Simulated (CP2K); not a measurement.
# doublet C3H4AlF+: levels of theory compared

Aim: a comparison of 3 runs (PM3, PM6, GFN1-xTB) of doublet C3H4AlF+. 

The calculation is run with CP2K 2026.2.

4 further runs of the same task are left out: 2 that didn't finish, 2 set aside as unsound or not needed.

## 1. The system as given

C3H4AlF+: 9 atoms, total charge +1, spin state doublet. As SMILES of the parent species, `C#[C][Al]([CH3])[F]`. The shape is that of a PBE0-D4/def2-TZVP optimisation. That shape belongs to the parent species and isn't relaxed for this state.

Bond lengths: C1–C2 1.210 Å, C2–Al3 1.900 Å, Al3–C4 1.931 Å, Al3–F5 1.650 Å, C1–H6 1.067 Å, C4–H7 1.094 Å, C4–H8 1.094 Å, C4–H9 1.092 Å. Some angles: C1–C2–Al3 177.8°, C2–Al3–C4 124.6°, C2–Al3–F5 116.1°, C4–Al3–F5 119.2°, C2–C1–H6 179.6°, Al3–C4–H7 110.8°, Al3–C4–H8 110.9°, Al3–C4–H9 112.0°, H7–C4–H8 106.6°, H7–C4–H9 108.1°.

## 2. The energy at PM3 (run 1)

The input, calc.inp:

```
&GLOBAL
  PROJECT_NAME calc
  RUN_TYPE ENERGY
  PRINT_LEVEL MEDIUM
&END GLOBAL
&FORCE_EVAL
  METHOD QUICKSTEP
  &DFT
    CHARGE 1
    MULTIPLICITY 2
    SPIN_POLARIZED T
    &QS
      METHOD PM3
      EPS_DEFAULT 1.0E-10
      &SE
        &COULOMB
          CUTOFF [angstrom] 50
          RC_RANGE [angstrom] 0
        &END COULOMB
        &EXCHANGE
          CUTOFF [angstrom] 50
          RC_RANGE [angstrom] 0
        &END EXCHANGE
      &END SE
    &END QS
    &POISSON
      PERIODIC NONE
      POISSON_SOLVER ANALYTIC
    &END POISSON
    &SCF
      SCF_GUESS ATOMIC
      EPS_SCF 1.0E-07
      MAX_SCF 80
      ADDED_MOS 8
      &DIAGONALIZATION
        ALGORITHM STANDARD
      &END DIAGONALIZATION
      &MIXING
        METHOD DIRECT_P_MIXING
        ALPHA 0.4
      &END MIXING
    &END SCF
    &PRINT
      &MOMENTS
        PERIODIC F
        REFERENCE COM
        MAX_MOMENT 1
      &END MOMENTS
      &MO ON
        ENERGIES T
        OCCUPATION_NUMBERS T
        NDIGITS 6
        &EACH
          QS_SCF 0
        &END EACH
        ADD_LAST NUMERIC
      &END MO
      &HIRSHFELD OFF
      &END HIRSHFELD
    &END PRINT
  &END DFT
  &SUBSYS
    &CELL
      ABC 12.4 16.2 13.2
      PERIODIC NONE
    &END CELL
    &COORD
      C      0.214800     2.769900     0.344200
      C      0.305500     1.631300    -0.055000
      Al     0.406600    -0.178300    -0.626600
      C     -0.438400    -1.662200     0.274100
      F      1.286200    -0.460300    -1.993400
      H      0.139200     3.776200     0.690400
      H     -1.159600    -2.156900    -0.383600
      H      0.298900    -2.419800     0.555700
      H     -0.964600    -1.346100     1.177300
    &END COORD
    &TOPOLOGY
      &CENTER_COORDINATES
      &END CENTER_COORDINATES
    &END TOPOLOGY
  &END SUBSYS
&END FORCE_EVAL
```

The run is started by

```console
$ OMP_NUM_THREADS=1 cp2k.psmp -i calc.inp > calc.out 2>&1
```

What it wrote:

```text
CP2K| version string:                                       CP2K version 2026.2
[...]
 GLOBAL| Method name                                                        CP2K
[...]
 GLOBAL| Run type                                                         ENERGY
[...]
                             - Atoms:                                          9
[...]
                             - Spherical basis functions:                     24
[...]
 Number of electrons:                                                         13
[...]
     1 P_Mix/Diag. 0.40E+00    0.0     0.47380846       -27.1227313891 -2.71E+01
[...]
    55 DIIS/Diag.  0.10E-06    0.0     0.00000010       -32.9724100672 -1.35E-13
  *** SCF run converged in    55 steps ***
  Core-core repulsion energy [eV]:                           1345.80736351789119
  Core Hamiltonian energy [eV]:                             -1445.79545914236246
  Two-electron integral energy [eV]:                        -1594.47362277934781
  Electronic energy [eV]:                                   -2243.03227053203636
  Total energy [eV]:                                         -897.22490701414517
  Atomic reference energy [eV]:                               905.90002631636889
  Heat of formation [kcal/mol]:                               200.05301946652244
[...]
 SE_DIPOLE| Moment [Debye]          2.87632604       3.39794286      -3.45142738
 SE_DIPOLE| Derivative [a.u.]       0.00000000       0.00000000       0.00000000
 ENERGY| Total FORCE_EVAL ( QS ) energy [hartree]            -32.972410067192094
[...]
```

It took 0.4 s on 1 thread of Arm Neoverse V1, shared host.

## 3. A single-point energy at PM6 (run 2)

The input, mol.inp:

```
&GLOBAL
    PROJECT mol
    RUN_TYPE ENERGY
    PRINT_LEVEL MEDIUM
&END GLOBAL

&FORCE_EVAL
    METHOD QS
    &DFT
        CHARGE 1
        MULTIPLICITY 2
        LSD T
        &QS
            METHOD PM6
            EPS_DEFAULT 1.0E-10
            &SE
                &COULOMB
                    CUTOFF [angstrom] 50
                    RC_RANGE [angstrom] 0
                &END COULOMB
                &EXCHANGE
                    CUTOFF [angstrom] 50
                    RC_RANGE [angstrom] 0
                &END EXCHANGE
            &END SE
        &END QS
        &POISSON
            PERIODIC NONE
            POISSON_SOLVER ANALYTIC
        &END POISSON
        &SCF
            SCF_GUESS ATOMIC
            EPS_SCF 1.0E-07
            MAX_SCF 40
            &OT ON
                MINIMIZER CG
                PRECONDITIONER FULL_SINGLE_INVERSE
            &END OT
            &OUTER_SCF
                EPS_SCF 1.0E-07
                MAX_SCF 10
            &END OUTER_SCF
        &END SCF
        &PRINT
            &MOMENTS
                PERIODIC F
                REFERENCE COM
                MAX_MOMENT 1
            &END MOMENTS
            &MO_CUBES
                NLUMO 3
                NHOMO -1
                WRITE_CUBE F
            &END MO_CUBES
            &HIRSHFELD OFF
            &END HIRSHFELD
        &END PRINT
    &END DFT
    &SUBSYS
        &CELL
            ABC [angstrom] 14.4 18.2 15.2
            PERIODIC NONE
        &END CELL
        &COORD
            C      0.214800     2.769900     0.344200
            C      0.305500     1.631300    -0.055000
            Al     0.406600    -0.178300    -0.626600
            C     -0.438400    -1.662200     0.274100
            F      1.286200    -0.460300    -1.993400
            H      0.139200     3.776200     0.690400
            H     -1.159600    -2.156900    -0.383600
            H      0.298900    -2.419800     0.555700
            H     -0.964600    -1.346100     1.177300
        &END COORD
        &TOPOLOGY
            &CENTER_COORDINATES
            &END CENTER_COORDINATES
        &END TOPOLOGY
    &END SUBSYS
&END FORCE_EVAL
```

The run is started by

```console
$ OMP_NUM_THREADS=1 cp2k.psmp mol.inp > mol.out
```

What it wrote:

```text
CP2K| version string:                                       CP2K version 2026.2
[...]
 GLOBAL| Method name                                                        CP2K
[...]
 GLOBAL| Run type                                                         ENERGY
[...]
                             - Atoms:                                          9
[...]
                             - Spherical basis functions:                     29
[...]
 Number of electrons:                                                         13
[...]
     1 OT CG       0.80E-01    0.0     0.18542157       -28.2586508112 -2.83E+01
[...]
    18 OT CG       0.46E+00    0.0     0.00000007       -34.3392257810 -2.66E-12
  *** SCF run converged in    18 steps ***
  Core-core repulsion energy [eV]:                           1413.30278956236930
  Core Hamiltonian energy [eV]:                             -1540.97300383861034
  Two-electron integral energy [eV]:                        -1613.49527957651571
  Electronic energy [eV]:                                   -2347.72064362686797
  Total energy [eV]:                                         -934.41785406449867
  Atomic reference energy [eV]:                               942.34724031636904
  Heat of formation [kcal/mol]:                               182.85600542650366
[...]
 SE_DIPOLE| Moment [Debye]          1.99124534      -6.94385615      -4.55693121
 SE_DIPOLE| Derivative [a.u.]       0.00000000       0.00000000       0.00000000
 *** WARNING in qs_scf_post_se.F:140 :: Printing of MO cube files not ***
 *** implemented for Semi-Empirical method.                           ***
 ENERGY| Total FORCE_EVAL ( QS ) energy [hartree]            -34.339225781027693
[...]
```

It took 2.2 s on 1 thread of Arm Neoverse V1, shared host.

## 4. The energy at GFN1-xTB (run 3)

The input, gas.inp:

```
&GLOBAL
  PROJECT_NAME gas
  RUN_TYPE ENERGY
  PRINT_LEVEL MEDIUM
&END GLOBAL

&FORCE_EVAL
  METHOD QS
  &DFT
    CHARGE 1
    MULTIPLICITY 2
    SPIN_POLARIZED T
    &QS
      METHOD XTB
      EPS_DEFAULT 1.0E-10
      &XTB
        GFN_TYPE 1
        CHECK_ATOMIC_CHARGES F
      &END XTB
    &END QS
    &POISSON
      PERIODIC NONE
      POISSON_SOLVER ANALYTIC
    &END POISSON
    &SCF
      SCF_GUESS ATOMIC
      EPS_SCF 1.0E-07
      MAX_SCF 40
      &OT
        MINIMIZER CG
        PRECONDITIONER FULL_SINGLE_INVERSE
      &END OT
      &OUTER_SCF
        EPS_SCF 1.0E-07
        MAX_SCF 10
      &END OUTER_SCF
    &END SCF
    &PRINT
      &MOMENTS
        PERIODIC F
        REFERENCE COM
        MAX_MOMENT 1
      &END MOMENTS
      &MO_CUBES
        NLUMO 3
        NHOMO -1
        WRITE_CUBE F
      &END MO_CUBES
      &HIRSHFELD OFF
      &END HIRSHFELD
    &END PRINT
  &END DFT
  &SUBSYS
    &CELL
      ABC 12.4 16.2 13.2
      PERIODIC NONE
    &END CELL
    &COORD
      C      0.214800     2.769900     0.344200
      C      0.305500     1.631300    -0.055000
      Al     0.406600    -0.178300    -0.626600
      C     -0.438400    -1.662200     0.274100
      F      1.286200    -0.460300    -1.993400
      H      0.139200     3.776200     0.690400
      H     -1.159600    -2.156900    -0.383600
      H      0.298900    -2.419800     0.555700
      H     -0.964600    -1.346100     1.177300
    &END COORD
    &TOPOLOGY
      &CENTER_COORDINATES
      &END CENTER_COORDINATES
    &END TOPOLOGY
  &END SUBSYS
&END FORCE_EVAL
```

The run is started by

```console
$ OMP_NUM_THREADS=1 cp2k.psmp gas.inp > gas.out
```

What it wrote:

```text
CP2K| version string:                                       CP2K version 2026.2
[...]
 GLOBAL| Method name                                                        CP2K
[...]
 GLOBAL| Run type                                                         ENERGY
[...]
                             - Atoms:                                          9
[...]
                             - Spherical basis functions:                     33
[...]
 Number of electrons:                                                         13
[...]
     1 OT CG       0.80E-01    0.0     0.04069341       -14.2626140912 -1.43E+01
[...]
    31 OT CG       0.14E+00    0.0     0.00000009       -14.3581935120 -1.58E-12
  *** SCF run converged in    31 steps ***
[...]
 TB_DIPOLE| Moment [Debye]         -3.03883254      -0.47758926       4.37473242
 TB_DIPOLE| Derivative [a.u.]       0.00000000       0.00000000       0.00000000
[...]
 ENERGY| Total FORCE_EVAL ( QS ) energy [hartree]            -14.358193512017658
[...]
```

It took 0.99 s on 1 thread of Arm Neoverse V1, shared host.

## 5. The series

```csv
run,level,iteration cap,solver,energy (Eh),HOMO energy (eV),heat of formation (kcal/mol),wall time
1,PM3,80,DIAG,-32.972410,-15.18,200.1,0.4 s
2,PM6,40,OT,-34.339226,–,182.9,2.2 s
3,GFN1-xTB,40,OT,-14.358194,-18.08,–,0.99 s
```

## 6. Outcome

| quantity | value |
| --- | --- |
| run 3: total energy | -14.35819 Eh |
| run 3: HOMO energy (highest over α and β) | -18.08 eV |
| run 3: dispersion energy | -6.15 kJ/mol |

In words: Force-field and semi-empirical energies have zeros of their own, so their totals don't compare. All runs together took 3.6 s, the longest 2.2 s.
